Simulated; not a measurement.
# C2H5IOSi: rigid torsion scan from a Python script

Aim: a rigid torsion scan, for C2H5IOSi, run from a script. SMILES: C[SiH]1OC1I.

All numbers are computed with an electronic-structure code through its Python package. Level of theory: B3LYP/def2-SVP.

## (1) The structure

Bond lengths: C1–Si2 1.817 Å, Si2–O3 1.629 Å, Si2–C4 1.850 Å, O3–C4 1.347 Å, C4–I5 2.063 Å, C1–H6 1.167 Å, C1–H7 1.077 Å, C1–H8 1.044 Å, Si2–H9 1.508 Å, C4–H10 1.128 Å. Angles (14 of 19 angles, heavy atoms first): C1–Si2–O3 112.4°, C1–Si2–C4 120.2°, O3–Si2–C4 45.0°, Si2–O3–C4 76.2°, Si2–C4–O3 58.8°, Si2–C4–I5 119.1°, O3–C4–I5 121.2°, C1–Si2–H9 118.6°, O3–Si2–H9 110.2°, C4–Si2–H9 121.1°, Si2–C1–H6 107.8°, Si2–C1–H7 112.7°, Si2–C1–H8 111.9°, Si2–C4–H10 111.9°.

No structure file is read: the coordinates are typed or built in the script.

## (2) The script

c2h5iosi.py

```python
# -*- coding: utf-8 -*-
import dft as az
from ase import Atoms

atoms = Atoms(['C', 'Si', 'O', 'C', 'I', 'H', 'H', 'H', 'H', 'H'], positions=[
    [-0.7707, -0.1124, 1.3963],
    [0.2048, 0.5617, 0.0198],
    [1.4488, -0.4058, -0.3921],
    [0.6093, -0.4974, -1.4418],
    [1.0473, 0.4067, -3.2433],
    [-1.7056, 0.5711, 1.5406],
    [-0.2396, -0.0863, 2.333],
    [-1.1315, -1.0693, 1.1854],
    [0.6646, 1.9957, 0.095],
    [-0.0443, -1.4152, -1.49],
])

first = (
    az.Crystal.molecule_from_ase(atoms).calculation()
    .basis(gaussian='def2-SVP')
    .functional('b3lyp')
    .relax(force_tolerance=0.02, max_steps=80)
)
atoms.positions = first.run(threads=1, pin='off').report['positions_ang']

start = atoms.get_dihedral(2, 1, 0, 5)
energies = {}
for turn in range(0, 121, 15):
    turned = atoms.copy()
    turned.set_dihedral(2, 1, 0, 5, start + turn, indices=[0, 5, 6, 7])
    model = (
        az.Crystal.molecule_from_ase(turned).calculation()
        .basis(gaussian='def2-SVP')
        .functional('b3lyp')
    )
    energies[round((start + turn) % 360)] = model.run(threads=1, pin='off').report['free_energy_ev']
floor = min(energies.values())
print('dihedral O2-Si1-C0-H5 (deg)   E - E(min) (kcal/mol)')
for angle, e in sorted(energies.items()):
    print(f'{angle:8d} {23.060548 * (e - floor):14.3f}  ' + '#' * int(30 * (e - floor) / max(max(energies.values()) - floor, 1e-9)))
```

## (3) What the engine is handed

The engine receives this input (first run):

```yaml
crystal:
  periodic: [false, false, false]
  atoms:
    - { symbol: C, position_ang: [-0.7707, -0.1124, 1.3963] }
    - { symbol: Si, position_ang: [0.2048, 0.5617, 0.0198] }
    - { symbol: O, position_ang: [1.4488, -0.4058, -0.3921] }
    - { symbol: C, position_ang: [0.6093, -0.4974, -1.4418] }
    - { symbol: I, position_ang: [1.0473, 0.4067, -3.2433] }
    - { symbol: H, position_ang: [-1.7056, 0.5711, 1.5406] }
    - { symbol: H, position_ang: [-0.2396, -0.0863, 2.333] }
    - { symbol: H, position_ang: [-1.1315, -1.0693, 1.1854] }
    - { symbol: H, position_ang: [0.6646, 1.9957, 0.095] }
    - { symbol: H, position_ang: [-0.0443, -1.4152, -1.49] }
basis:
  gaussian:
    orbitals: def2-SVP
hamiltonian:
  xc: b3lyp
relax:
  f_tol: 0.02
  max_steps: 80
```

## (4) Running it

The run is started by

```console
$ python c2h5iosi.py
```

Standard output:

```text
dihedral O2-Si1-C0-H5 (deg)   E - E(min) (kcal/mol)
     198          0.000
     213          0.109  ###
     228          0.428  #############
     243          0.777  ########################
     258          0.952  ##############################
     273          0.848  ##########################
     288          0.530  ################
     303          0.192  ######
     318          0.030
```

Run time: 99 s. Hardware: 1 thread of Arm Neoverse V2, shared host; peak memory 0.35 GiB.

## (5) How the relaxation of run 0 went

Relaxation path:

| step | energy from step 1 (eV) | largest force component (eV/Å) |
| --- | --- | --- |
| 1 | 0.0000 | 4.1489 |
| 2 | -0.6309 | 1.8124 |
| 3 | -0.7425 | 0.3885 |
| 4 | -0.7564 | 0.1680 |
| 5 | -0.7533 | 0.1832 |
| 6 | -0.7592 | 0.0662 |
| 7 | -0.7601 | 0.0575 |
| 8 | -0.7607 | 0.0248 |
| 9 | -0.7608 | 0.0092 |

Step 1 is the start. Step 5 was tried and not accepted.

Before: Bond lengths: C1–Si2 1.817 Å, Si2–O3 1.629 Å, Si2–C4 1.850 Å, O3–C4 1.347 Å, C4–I5 2.063 Å, C1–H6 1.167 Å, C1–H7 1.077 Å, C1–H8 1.044 Å, Si2–H9 1.508 Å, C4–H10 1.128 Å. Angles (14 of 19 angles, heavy atoms first): C1–Si2–O3 112.4°, C1–Si2–C4 120.2°, O3–Si2–C4 45.0°, Si2–O3–C4 76.2°, Si2–C4–O3 58.8°, Si2–C4–I5 119.1°, O3–C4–I5 121.2°, C1–Si2–H9 118.6°, O3–Si2–H9 110.2°, C4–Si2–H9 121.1°, Si2–C1–H6 107.8°, Si2–C1–H7 112.7°, Si2–C1–H8 111.9°, Si2–C4–H10 111.9°.

After: Bond lengths: C1–Si2 1.862 Å, Si2–O3 1.716 Å, Si2–C4 1.827 Å, O3–C4 1.420 Å, C4–I5 2.206 Å, C1–H6 1.102 Å, C1–H7 1.103 Å, C1–H8 1.100 Å, Si2–H9 1.480 Å, C4–H10 1.097 Å. Angles (14 of 19 angles, heavy atoms first): C1–Si2–O3 116.4°, C1–Si2–C4 124.6°, O3–Si2–C4 47.1°, Si2–O3–C4 70.5°, Si2–C4–O3 62.4°, Si2–C4–I5 121.9°, O3–C4–I5 115.5°, C1–Si2–H9 115.5°, O3–Si2–H9 115.5°, C4–Si2–H9 118.3°, Si2–C1–H6 110.9°, Si2–C1–H7 110.2°, Si2–C1–H8 110.7°, Si2–C4–H10 128.5°.

Run 0 is this relaxation; the runs after it count from 1.

## (6) What each run gave

The 9 runs, in the order started:

| run | turn (°) | energy from run 1 (eV) | SCF cycles | CPU time (s) |
| --- | --- | --- | --- | --- |
| 1 | 0 | 0.0000 | 18 | 4.2 |
| 2 | 15 | 0.0047 | 18 | 4.2 |
| 3 | 30 | 0.0186 | 18 | 4.2 |
| 4 | 45 | 0.0337 | 18 | 4.2 |
| 5 | 60 | 0.0413 | 18 | 4.2 |
| 6 | 75 | 0.0368 | 18 | 4.1 |
| 7 | 90 | 0.0230 | 18 | 4.1 |
| 8 | 105 | 0.0083 | 18 | 4.1 |
| 9 | 120 | 0.0013 | 18 | 4.2 |

## (7) What came out

```
              quantity     value
         runs compared         9
       range of energy  0.041 eV
lowest point, turn (°)         0
```

What this shows: The lowest point lies at a turn of 0°, the highest 0.041 eV (4.0 kJ/mol) above it at 60°. The grid can miss the true lowest and highest points, and the rest of the molecule is held rigid. Run 0: The relaxation took 7 moves; the largest shift is 0.289 Å, of atom 10 (H). Notes:
- The scan is rigid and the energies are electronic, in a modest basis. With rigid groups the curve can differ much from the relaxed path, the start wasn't checked as a minimum of this torsion, and equivalent turns needn't return to the same energy.
- def2 sets replace the cores of elements past krypton by effective core potentials.
- b3lyp holds the VWN-RPA fit, as in Gaussian; the form of ORCA and Turbomole is b3lyp5.
